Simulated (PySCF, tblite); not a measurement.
# C4H14BFSi2: geometry, infrared bands and NMR shifts

Aim: predict the infrared bands and NMR shifts of C4H14BFSi2 (`B[C@@H](C)C[SiH2][SiH2]CF`).

Programs: tblite 0.8.0 and PySCF 2.14.0, with density-fitted response routines of our own. Each step states its level of theory. These are calculated values for one molecule in the gas phase, unless marked as measured. Atoms are numbered from 0 throughout.

## Step 1: The starting structure

22 atoms, charge 0, multiplicity 1; geometry from: force field or distance geometry start.

Bonds of the start (Å): B0–C1 1.60, C1–C2 1.52, C1–C3 1.55, C3–Si4 1.87, Si4–Si5 2.24, Si5–C6 1.86, C6–F7 1.38, B0–H8 1.19, B0–H9 1.18, C1–H10 1.11, C2–H11 1.10, C2–H12 1.13, C2–H13 1.12, C3–H14 1.12, C3–H15 1.12, Si4–H16 1.47, Si4–H17 1.47, Si5–H18 1.46, Si5–H19 1.48, C6–H20 1.11, C6–H21 1.11.

## Step 2: Optimising the geometry with GFN2-xTB

The job: settings as JSON, then the geometry in Å.

```
{"job": {"kind": "relax", "xc": "GFN2-xTB", "basis": "xTB"}, "charge": 0, "multiplicity": 1}
B     -2.272400    -1.587800    -0.135300
C     -1.376700    -0.290300    -0.408600
C     -2.256500     0.884700    -0.791500
C     -0.526100     0.016600     0.844700
Si     0.817300     1.289900     0.560700
Si     2.157400     0.637900    -1.109700
C      2.736500    -1.102900    -0.780200
F      3.578200    -1.512200    -1.792000
H     -3.082600    -1.580300     0.730500
H     -2.148300    -2.553900    -0.793400
H     -0.704400    -0.540300    -1.252300
H     -1.651200     1.755800    -1.093400
H     -2.927600     1.191100     0.060000
H     -2.897400     0.619300    -1.669200
H     -1.176000     0.371700     1.686500
H     -0.007700    -0.912700     1.203300
H      1.618900     1.431400     1.782600
H      0.226100     2.593100     0.232500
H      1.419700     0.677600    -2.369800
H      3.327700     1.539700    -1.180000
H      3.280000    -1.132100     0.192100
H      1.854700    -1.777100    -0.723900
```

Command:

```
$ OMP_NUM_THREADS=1 python probes_run.py task.json out
```

This one command runs all jobs of the session in turn.

Output:

```text
step      E/eV     max force
  0    -682.24898    1.445
  1    -682.37613    0.664
  2    -682.43021    0.502
  3    -682.46489    0.450
  4    -682.49804    0.322
  5    -682.51277    0.234
  6    -682.52820    0.323
  7    -682.54150    0.255
  8    -682.55187    0.250
  9    -682.55968    0.178
 10    -682.56584    0.210
 11    -682.57013    0.178
 12    -682.57281    0.142
 13    -682.57422    0.071
 14    -682.57511    0.083
 15    -682.57590    0.083
 16    -682.57656    0.081
 17    -682.57709    0.057
 18    -682.57760    0.056
 19    -682.57816    0.061
 20    -682.57869    0.065
 21    -682.57909    0.044
 22    -682.57939    0.038
 23    -682.57969    0.037
 24    -682.58000    0.044
 25    -682.58035    0.053
 26    -682.58071    0.059
 27    -682.58116    0.054
 28    -682.58179    0.071
 29    -682.58268    0.079
 30    -682.58385    0.074
 31    -682.58536    0.107
 32    -682.58735    0.115
 33    -682.59005    0.155
 34    -682.59355    0.159
 35    -682.59708    0.161
 36    -682.59964    0.159
 37    -682.60049    0.322
 38    -682.60344    0.131
 39    -682.60576    0.093
 40    -682.61014    0.121
 41    -682.61330    0.156
 42    -682.61584    0.130
 43    -682.61882    0.108
 44    -682.61984    0.093
 45    -682.62084    0.084
 46    -682.62149    0.047
 47    -682.62199    0.042
 48    -682.62231    0.049
 49    -682.62266    0.057
 50    -682.62301    0.049
 51    -682.62335    0.039
 52    -682.62362    0.037
 53    -682.62385    0.044
 54    -682.62406    0.038
 55    -682.62424    0.031
 56    -682.62437    0.025
 57    -682.62448    0.024
 58    -682.62460    0.024
 59    -682.62478    0.042
 60    -682.62501    0.052
 61    -682.62524    0.043
 62    -682.62542    0.039
 63    -682.62557    0.039
 64    -682.62573    0.033
 65    -682.62595    0.042
 66    -682.62620    0.040
 67    -682.62642    0.034
 68    -682.62658    0.024
 69    -682.62671    0.028
 70    -682.62683    0.026
 71    -682.62691    0.017
 72    -682.62696    0.016
 73    -682.62701    0.018
 74    -682.62707    0.023
 75    -682.62714    0.018
 76    -682.62720    0.020
 77    -682.62726    0.014
 78    -682.62731    0.023
 79    -682.62737    0.020
 80    -682.62742    0.020
 81    -682.62748    0.017
 82    -682.62755    0.025
 83    -682.62763    0.029
 84    -682.62772    0.023
 85    -682.62781    0.019
 86    -682.62790    0.022
 87    -682.62801    0.026
 88    -682.62814    0.028
 89    -682.62827    0.027
 90    -682.62842    0.031
 91    -682.62859    0.030
 92    -682.62876    0.033
 93    -682.62889    0.023
 94    -682.62899    0.022
 95    -682.62909    0.023
 96    -682.62924    0.035
 97    -682.62945    0.040
 98    -682.62968    0.031
 99    -682.62988    0.028
100    -682.63004    0.032
101    -682.63019    0.035
102    -682.63039    0.034
103    -682.63059    0.033
104    -682.63074    0.027
105    -682.63085    0.022
106    -682.63093    0.025
107    -682.63103    0.033
108    -682.63117    0.042
109    -682.63132    0.026
110    -682.63142    0.018
111    -682.63149    0.015
112    -682.63154    0.014
113    -682.63160    0.019
114    -682.63166    0.016
115    -682.63171    0.014
116    -682.63175    0.016
117    -682.63182    0.020
118    -682.63194    0.034
119    -682.63212    0.040
120    -682.63230    0.030
121    -682.63241    0.017
122    -682.63246    0.015
123    -682.63249    0.020
124    -682.63254    0.018
125    -682.63258    0.018
126    -682.63263    0.019
127    -682.63266    0.014
128    -682.63268    0.011
129    -682.63270    0.010
```

Step by step: (not every step is listed)

```csv
step,energy from step 0 (eV),largest force (eV/Å)
0,0.0000,1.4452
1,-0.1272,0.6637
2,-0.1812,0.5022
3,-0.2159,0.4496
4,-0.2491,0.3217
5,-0.2638,0.2345
6,-0.2792,0.3230
7,-0.2925,0.2553
8,-0.3029,0.2498
19,-0.3292,0.0607
30,-0.3349,0.0736
41,-0.3643,0.1556
52,-0.3746,0.0369
63,-0.3766,0.0389
74,-0.3781,0.0232
85,-0.3788,0.0191
96,-0.3803,0.0348
107,-0.3821,0.0327
118,-0.3830,0.0340
124,-0.3836,0.0177
125,-0.3836,0.0177
126,-0.3836,0.0191
127,-0.3837,0.0139
128,-0.3837,0.0109
129,-0.3837,0.0099
```

Distances of close pairs at the start and the end, largest changes first:

```csv
bond,before (Å),after (Å),change (Å)
Si4–Si5,2.239,2.318,+0.080
Si5–C6,1.864,1.924,+0.060
C3–Si4,1.873,1.913,+0.040
C2–H12,1.127,1.088,-0.039
C2–H13,1.119,1.088,-0.031
C3–H14,1.121,1.091,-0.030
C3–H15,1.123,1.093,-0.030
B0–C1,1.600,1.571,-0.029
```

The next job starts from the end point, and lists it.

## Step 3: Infrared spectrum with GFN2-xTB

The job: settings as JSON, then the geometry in Å.

```
{"job": {"kind": "ir", "xc": "GFN2-xTB", "basis": "xTB"}, "charge": 0, "multiplicity": 1}
B     -2.202258    -1.575061     0.060247
C     -1.343637    -0.348632    -0.417304
C     -2.111958     0.856717    -0.953200
C     -0.622449     0.006261     0.905372
Si     0.767137     1.305437     0.702757
Si     2.085402     0.756492    -1.123278
C      2.608862    -1.087734    -0.963977
F      3.470347    -1.428218    -1.987765
H     -3.277326    -1.411263     0.488358
H     -1.728839    -2.644728     0.073655
H     -0.577686    -0.617453    -1.154351
H     -1.436861     1.676107    -1.197774
H     -2.828446     1.210541    -0.214959
H     -2.658730     0.584813    -1.853940
H     -1.360303     0.351852     1.631147
H     -0.179493    -0.899648     1.327343
H      1.493426     1.317626     1.983696
H      0.184426     2.649447     0.588995
H      1.453122     0.874345    -2.444117
H      3.338982     1.516390    -1.194791
H      3.146676    -1.288773    -0.033128
H      1.769196    -1.785135    -1.029327
```

Output:

```text
mode    cm-1     km/mol
  1      27.1      0.40
  2      39.2      2.48
  3      59.0      3.09
  4      78.1      1.80
  5      87.5      1.84
  6     137.7      4.73
  7     157.9      8.78
  8     226.8      0.64
  9     233.0      1.44
 10     257.2      8.67
 11     263.8      1.27
 12     355.9      6.45
 13     373.6     41.87
 14     390.7      0.97
 15     425.3     21.16
 16     456.3      8.42
 17     535.2      2.65
 18     551.8      5.57
 19     633.1    406.76
 20     672.9    223.65
 21     695.5     49.92
 22     720.0    152.04
 23     758.0     28.33
 24     765.3    105.05
 25     798.1     36.64
 26     805.6    141.62
 27     824.1    209.95
 28     832.0    182.30
 29     892.3      4.51
 30     944.0      7.04
 31    1023.9     56.06
 32    1030.4     18.66
 33    1087.1      4.28
 34    1113.2      1.45
 35    1164.6     25.29
 36    1197.2     88.69
 37    1210.7      4.80
 38    1218.2     14.83
 39    1281.4      2.04
 40    1285.6      1.12
 41    1335.2      3.27
 42    1413.8      3.70
 43    1451.9      1.20
 44    1475.8      1.07
 45    1502.2      2.90
 46    1507.2      2.64
 47    2170.6    223.01
 48    2204.1    245.53
 49    2210.6    485.65
 50    2227.2    197.46
 51    2639.3    118.28
 52    2673.6    128.40
 53    2910.4     68.39
 54    2940.2     41.53
 55    2946.6     56.20
 56    2950.7     25.54
 57    2975.0     25.14
 58    3004.6     56.00
 59    3027.9     37.08
 60    3034.1     27.78
```

Which atoms move in the most intense modes:

```csv
cm⁻¹,km/mol,atoms
633,406.8,"H16 37 %, H17 32 %"
673,223.7,"Si5 28 %, H19 21 %, H18 21 %"
824,209.9,"H8 34 %, H9 34 %, B0 27 %"
832,182.3,"H17 41 %, H16 39 %"
2171,223.0,H16 85 %
2204,245.5,H17 90 %
2211,485.6,"H18 77 %, H19 12 %"
2227,197.5,"H19 85 %, H18 13 %"
```

## Step 4: Shielding tensors: PBE0/pcSseg-1

Same as in step 3 but for these lines:

```diff
@@ -1,2 +1,2 @@
-{"job": {"kind": "ir", "xc": "GFN2-xTB", "basis": "xTB"}, "charge": 0, "multiplicity": 1}
+{"job": {"kind": "nmr", "xc": "PBE0", "basis": "pcSseg-1"}, "charge": 0, "multiplicity": 1}
 B     -2.202258    -1.575061     0.060247
```

Method: GIAO PBE0/pcSseg-1 NMR shielding, non-relativistic, gas phase.

Output:

```text
coarse grid: 18448 points
cycle   1  E = -863.7372710827  dE =  3.418e-01  |g| = 5.485e-01  |ddm| = 3.949e+00
cycle   2  E = -863.7018288717  dE =  3.544e-02  |g| = 7.291e-01  |ddm| = 1.018e+00
cycle   3  E = -863.8014474394  dE = -9.962e-02  |g| = 5.923e-02  |ddm| = 6.038e-01
cycle   4  E = -863.8019378071  dE = -4.904e-04  |g| = 2.795e-02  |ddm| = 5.691e-02
cycle   5  E = -863.8021079047  dE = -1.701e-04  |g| = 6.260e-03  |ddm| = 2.540e-02
cycle   6  E = -863.8021165409  dE = -8.636e-06  |g| = 1.804e-03  |ddm| = 7.389e-03
final grid: 166704 points
cycle   7  E = -863.8542763761  dE = -4.589e-05  |g| = 1.052e-02  |ddm| = 3.476e-02
cycle   8  E = -863.8542557619  dE =  2.061e-05  |g| = 1.414e-02  |ddm| = 2.101e-02
cycle   9  E = -863.8543037365  dE = -4.797e-05  |g| = 9.514e-04  |ddm| = 1.213e-02
cycle  10  E = -863.8543038998  dE = -1.633e-07  |g| = 2.949e-04  |ddm| = 1.006e-03
cycle  11  E = -863.8543039153  dE = -1.548e-08  |g| = 6.210e-05  |ddm| = 2.730e-04
cycle  12  E = -863.8543039161  dE = -8.361e-10  |g| = 2.020e-05  |ddm| = 7.742e-05
converged SCF energy = -863.8543039161

GIAO shielding tensors (ppm)
atom      isotropic    diamagn.    paramagn.     s11        s22        s33       span
  0 B       22.230     194.324    -172.094    -39.369    -17.600    123.657    163.026
  1 C      154.470     250.137     -95.667    138.846    150.467    174.098     35.252
  2 C      165.703     247.647     -81.944    148.949    165.362    182.798     33.849
  3 C      188.858     257.241     -68.384    163.397    196.668    206.509     43.112
  4 Si     422.662     881.783    -459.121    371.676    417.709    478.600    106.924
  5 Si     429.742     880.376    -450.633    403.489    411.743    473.995     70.506
  6 C      109.319     251.860    -142.541     56.886     85.238    185.834    128.948
  7 F      457.191     467.064      -9.873    400.788    478.613    492.170     91.382
  8 H       24.822      30.993      -6.171     17.891     27.522     29.053     11.163
  9 H       24.610      30.781      -6.171     18.127     26.604     29.098     10.971
 10 H       29.978      35.145      -5.167     26.320     28.519     35.095      8.776
 11 H       30.341      31.397      -1.056     25.246     31.043     34.733      9.487
 12 H       30.841      30.896      -0.055     27.007     28.217     37.300     10.292
 13 H       30.189      29.451       0.738     26.075     26.943     37.551     11.476
 14 H       31.872      33.743      -1.870     26.521     29.518     39.579     13.058
 15 H       31.768      35.491      -3.723     26.816     29.426     39.062     12.247
 16 H       27.610      30.112      -2.503     23.807     25.498     33.524      9.717
 17 H       27.411      30.255      -2.844     23.618     26.030     32.586      8.968
 18 H       27.473      29.746      -2.273     24.530     26.284     31.606      7.077
 19 H       27.688      28.632      -0.943     24.167     25.607     33.292      9.125
 20 H       26.704      30.544      -3.840     21.705     28.017     30.390      8.684
 21 H       26.583      32.778      -6.195     20.993     27.204     31.553     10.560
```

Wall time 48 s (1 thread of Arm Neoverse V1, shared host); peak memory 1.1 GiB.

The references, computed at this level on geometries of the same kind, shield at (ppm): 1H TMS 31.72, 13C TMS 186.9, 29Si TMS 349.2, 19F CFCl3 170.9, 11B BF3·OEt2 100.1. Their shielding less the atom's gives the shift. The references are single molecules in the gas phase, so shifts against H2O, NH3, PH3, H3PO4 or CFCl3 are not on the usual liquid scales and can be off by tens of ppm. Atoms listed in one row are averaged.

```csv
atoms,environment,σ (ppm),δ (ppm),δ scaled to CDCl3
C6,sp3 CH2 bonded to F and Si,109.3,77.6,73.8
C1,sp3 CH bonded to B,154.5,32.5,29.8
C2,methyl carbon,165.7,21.2,18.8
C3,sp3 CH2 bonded to Si,188.9,-1.9,-3.8
"H8, H9",hydrogen on a boron bonded to C,24.72,7.00,–
H21,hydrogen on an sp3 CH2 bonded to F and Si,26.58,5.13,4.95
H20,hydrogen on an sp3 CH2 bonded to F and Si,26.70,5.01,4.83
H17,"hydrogen on a silicon bonded to C, Si",27.41,4.31,–
H18,"hydrogen on a silicon bonded to C, Si",27.47,4.24,–
H16,"hydrogen on a silicon bonded to C, Si",27.61,4.11,–
H19,"hydrogen on a silicon bonded to C, Si",27.69,4.03,–
H10,hydrogen on an sp3 CH bonded to B,29.98,1.74,1.74
"H11, H12, H13",hydrogen on a methyl carbon,30.46,1.26,1.29
H15,hydrogen on an sp3 CH2 bonded to Si,31.77,-0.05,0.06
H14,hydrogen on an sp3 CH2 bonded to Si,31.87,-0.16,-0.04
B0,"boron bonded to C, 2 H",22.2,77.8,–
Si4,"silicon bonded to C, Si, 2 H",422.7,-73.5,–
Si5,"silicon bonded to C, Si, 2 H",429.7,-80.6,–
F7,fluorine on an sp3 carbon,457.2,-286.2,–
```

The scaled column applies a straight-line fit of computed shieldings to shifts measured in CDCl3, and one for carbons that bear F (root-mean-square error 0.16 ppm for H, 1.9 ppm for C).

The run also stored atomic charges by several schemes (e):

```csv
atoms,Mulliken,IAO,Hirshfeld,ESP fit
B0,0.19,0.06,0.15,0.24
C1,-0.50,-0.23,-0.09,0.26
C2,-0.20,-0.41,-0.12,-0.48
C3,-0.54,-0.50,-0.14,-0.35
Si4,0.29,0.44,0.25,0.22
Si5,0.27,0.43,0.24,0.18
C6,-0.13,-0.22,-0.07,0.11
F7,-0.34,-0.32,-0.13,-0.26
```

Mayer bond orders: B0–C1 0.97, C1–C2 1.03, C1–C3 0.98, C3–Si4 0.88, Si4–Si5 0.89, Si5–C6 0.89, C6–F7 0.84.

## Step 5: Results

```
                                                              quantity                                                                   value
                             strongest single infrared mode (GFN2-xTB)                                                   2211 cm⁻¹, 486 km/mol
                                          zero-point energy (GFN2-xTB)                                                          103.2 kcal/mol
                                13C shifts against TMS (PBE0/pcSseg-1)                                              77.6, 32.5, 21.2, -1.9 ppm
1H shifts against TMS (PBE0/pcSseg-1, means over atoms taken as alike)  7.00, 5.13, 5.01, 4.31, 4.24, 4.11, 4.03, 1.74, 1.26, -0.05, -0.16 ppm
                           11B shifts against BF3·OEt2 (PBE0/pcSseg-1)                                                                77.8 ppm
                               29Si shifts against TMS (PBE0/pcSseg-1)                                                        -73.5, -80.6 ppm
                              19F shifts against CFCl3 (PBE0/pcSseg-1)                                                              -286.2 ppm
```

What this shows: Over 129 steps the energy fell by 0.384 eV; of the close pairs, Si4–Si5 changed most, 2.239 to 2.318 Å. All 60 modes are real, so the xTB geometry is a minimum. The strongest single mode, at 2211 cm⁻¹, moves mainly H18. Unscaled tight-binding wavenumbers are off by several per cent, some by more. Its intensities can rank the bands wrongly. The most deshielded carbon is C6 (sp3 CH2 bonded to F and Si), at 77.6 ppm: pulled downfield by the heteroatom. At PBE0/pcSseg-1: The widest tensor belongs to B0: span 163 ppm, with a paramagnetic part of -172 ppm.
